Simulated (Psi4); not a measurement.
**MP2/cc-pVTZ (density fitting, density fitting for correlation, sweep point 2) run of SiHClF2 (SMILES F[SiH](F)Cl)**

What is the vertical electron affinity of SiHClF2 at MP2/cc-pVTZ (density fitting, density fitting for correlation, sweep point 2)? 

The calculation is run with Psi4 1.11.

## 1. The system as given

SiHClF2: 5 atoms, total charge 0, spin state singlet. SMILES: `F[SiH](F)Cl`. Geometry: relaxed at PBE0-D4/def2-TZVP.

Bond lengths: F1–Si2 1.577 Å, Si2–F3 1.577 Å, Si2–Cl4 2.018 Å, Si2–H5 1.465 Å. Angles: F1–Si2–F3 107.6°, F1–Si2–Cl4 109.0°, F3–Si2–Cl4 109.0°, F1–Si2–H5 109.8°, F3–Si2–H5 109.8°, Cl4–Si2–H5 111.5°.

## 2. The energy at MP2/cc-pVTZ (density fitting, density fitting for correlation, sweep point 2)

Input file clf2hsi.dat:

```
memory 1600 mb

molecule molecule1 {
  F     -0.64175099    -1.17427581     2.68360007
  Si     0.18122474    -0.00037795     0.07143165
  F     -0.06330583     2.96082289     0.29574214
  Cl    -2.18735799    -1.23966034    -2.64845116
  H      2.80548740    -0.68597058    -0.48036838
  units bohr
  symmetry c1
}

set globals {
  basis           cc-pVTZ
  puream          true
  scf_type        df
  num_frozen_docc 12
}

e_tot, wfn = energy("mp2", return_wfn=True)
print_variables()
```

Launch:

```
psi4 -n 1 clf2hsi.dat clf2hsi.out
```

clf2hsi.out:

```text
[...]
  Running in c1 symmetry.
[...]
  Nuclear repulsion =  230.926516300095159
[...]
  Multiplicity = 1
[...]
  Nalpha       = 25
  Nbeta        = 25
[...]
    Number of basis functions: 142
[...]
   @DF-RHF iter   1:  -948.13356215599526   -6.18899e-01   3.06800e-03 DIIS/ADIIS
[...]
   @DF-RHF iter  11:  -948.19970571019542   -5.11591e-12   1.82889e-09 DIIS
[...]
    Orbital Energies [Eh]
    ---------------------
    Doubly Occupied:
       1A   -104.855855     2A    -68.902310     3A    -26.317671
       4A    -26.317660     5A    -10.583038     6A     -8.049572
       7A     -8.048306     8A     -8.048303     9A     -6.238921
      10A     -4.347032    11A     -4.346845    12A     -4.345384
      13A     -1.632673    14A     -1.613158    15A     -1.129045
      16A     -0.815540    17A     -0.742022    18A     -0.721331
      19A     -0.713269    20A     -0.684216    21A     -0.667001
      22A     -0.617052    23A     -0.540948    24A     -0.499419
      25A     -0.493030
[...]
  @DF-RHF Final Energy:  -948.19970571019542
   => Energetics <=
    Nuclear Repulsion Energy =            230.9265163000951588
    One-Electron Energy =               -1775.7132388103163976
    Two-Electron Energy =                 596.5870168000259355
    Total Energy =                       -948.1997057101954169
[...]
 Multipole Moments:
 ------------------------------------------------------------------------------------
     Multipole            Electronic (a.u.)      Nuclear  (a.u.)        Total (a.u.)
 ------------------------------------------------------------------------------------
 L = 1.  Multiply by 2.5417464519 to convert [e a0] to [Debye]
 Dipole X            :         -1.5859146            2.0211936            0.4352790
 Dipole Y            :          0.5354651           -0.7283346           -0.1928695
 Dipole Z            :          0.5433012           -0.7717668           -0.2284656
 Magnitude           :                                                    0.5280748
[...]
```

Run time: 2.7 s. Hardware: 1 thread of AMD EPYC 9B45 (Zen 5), shared host; peak memory 0.35 GiB.

## 3. The doublet anion, same level

Input file input.inp:

```
memory 1600 mb

molecule molecule1 {
  -1 2
  F     -0.64175099    -1.17427581     2.68360007
  Si     0.18122474    -0.00037795     0.07143165
  F     -0.06330583     2.96082289     0.29574214
  Cl    -2.18735799    -1.23966034    -2.64845116
  H      2.80548740    -0.68597058    -0.48036838
  units bohr
  symmetry c1
}

set globals {
  basis cc-pVTZ
  reference uhf
  puream true
  scf_type df
  num_frozen_docc 12
  maxiter 100
}

e, wfn = energy('mp2', return_wfn=True)
```

Launch:

```
psi4 input.inp input.out -n 1
```

input.out:

```text
[...]
  Running in c1 symmetry.
[...]
  Nuclear repulsion =  230.926516300095159
[...]
  Multiplicity = 2
[...]
  Nalpha       = 26
  Nbeta        = 25
[...]
    Number of basis functions: 142
[...]
   @DF-UHF iter   1:  -947.98528563781008   -4.70622e-01   3.27132e-03 ADIIS/DIIS
[...]
   @DF-UHF iter  21:  -948.06436360995144    1.70417e-10   8.60538e-09 DIIS
[...]
   @S^2 Observed:                7.605291570E-01
[...]
    Orbital Energies [Eh]
    ---------------------
    Alpha Occupied:
       1A   -104.634383     2A    -68.638545     3A    -26.086931
       4A    -26.086832     5A    -10.362048     6A     -7.828512
       7A     -7.828269     8A     -7.827639     9A     -5.976287
      10A     -4.087400    11A     -4.084652    12A     -4.082742
      13A     -1.410689    14A     -1.391783    15A     -0.909810
      16A     -0.591796    17A     -0.524506    18A     -0.501812
      19A     -0.489739    20A     -0.460543    21A     -0.447514
      22A     -0.396628    23A     -0.309765    24A     -0.295253
      25A     -0.269825    26A      0.114776
    Alpha Virtual:
[...]
  @DF-UHF Final Energy:  -948.06436360995144
   => Energetics <=
    Nuclear Repulsion Energy =            230.9265163000951588
    One-Electron Energy =               -1787.1904507925667076
    Two-Electron Energy =                 608.1995708825199927
    Total Energy =                       -948.0643636099514424
  UHF NO Occupations:
  HONO-2 :   24  A 1.9996739
  HONO-1 :   25  A 1.9955072
  HONO-0 :   26  A 1.0000000
  LUNO+0 :   27  A 0.0044928
  LUNO+1 :   28  A 0.0003261
[...]
 Multipole Moments:
 ------------------------------------------------------------------------------------
     Multipole            Electronic (a.u.)      Nuclear  (a.u.)        Total (a.u.)
 ------------------------------------------------------------------------------------
 L = 1.  Multiply by 2.5417464519 to convert [e a0] to [Debye]
 Dipole X            :         -2.7680031            2.0211936           -0.7468096
 Dipole Y            :          0.9024447           -0.7283346            0.1741101
 Dipole Z            :          0.8952844           -0.7717668            0.1235176
 Magnitude           :                                                    0.7767210
[...]
```

It took 4.2 s on 1 thread of AMD EPYC 9B45 (Zen 5), shared host; peak memory 0.35 GiB.

## 4. What came out

Level: MP2/cc-pVTZ (density fitting, density fitting for correlation, sweep point 2), 12 core orbitals frozen.

```
                                                                 quantity          value
                                            singlet SiHClF2: total energy  -949.00341 Eh
                     singlet SiHClF2: HOMO energy (Hartree–Fock orbitals)      -13.42 eV
                     singlet SiHClF2: LUMO energy (Hartree–Fock orbitals)        4.19 eV
                   singlet SiHClF2: HOMO–LUMO gap (Hartree–Fock orbitals)       17.60 eV
            singlet SiHClF2: correlation energy (12 core orbitals frozen)     -803.7 mEh
                                              doublet anion: total energy  -948.88802 Eh
doublet anion: HOMO energy (Hartree–Fock orbitals) (highest over α and β)        3.12 eV
 doublet anion: LUMO energy (Hartree–Fock orbitals) (lowest over α and β)        9.50 eV
              doublet anion: correlation energy (12 core orbitals frozen)     -823.7 mEh
                         doublet anion: ⟨S²⟩ of the reference determinant          0.761
                        vertical electron affinity (to the doublet anion)      -3.140 eV
```

What this shows: The anion lies 3.14 eV (72 kcal/mol) above the neutral: the electron isn't bound at this level, and such a value depends on the basis. Without diffuse functions anions come out too high. The HOMO (doublet anion) lies at positive energy, 3.12 eV: the electron is unbound at this level or held by a compact basis; values depend on the basis.
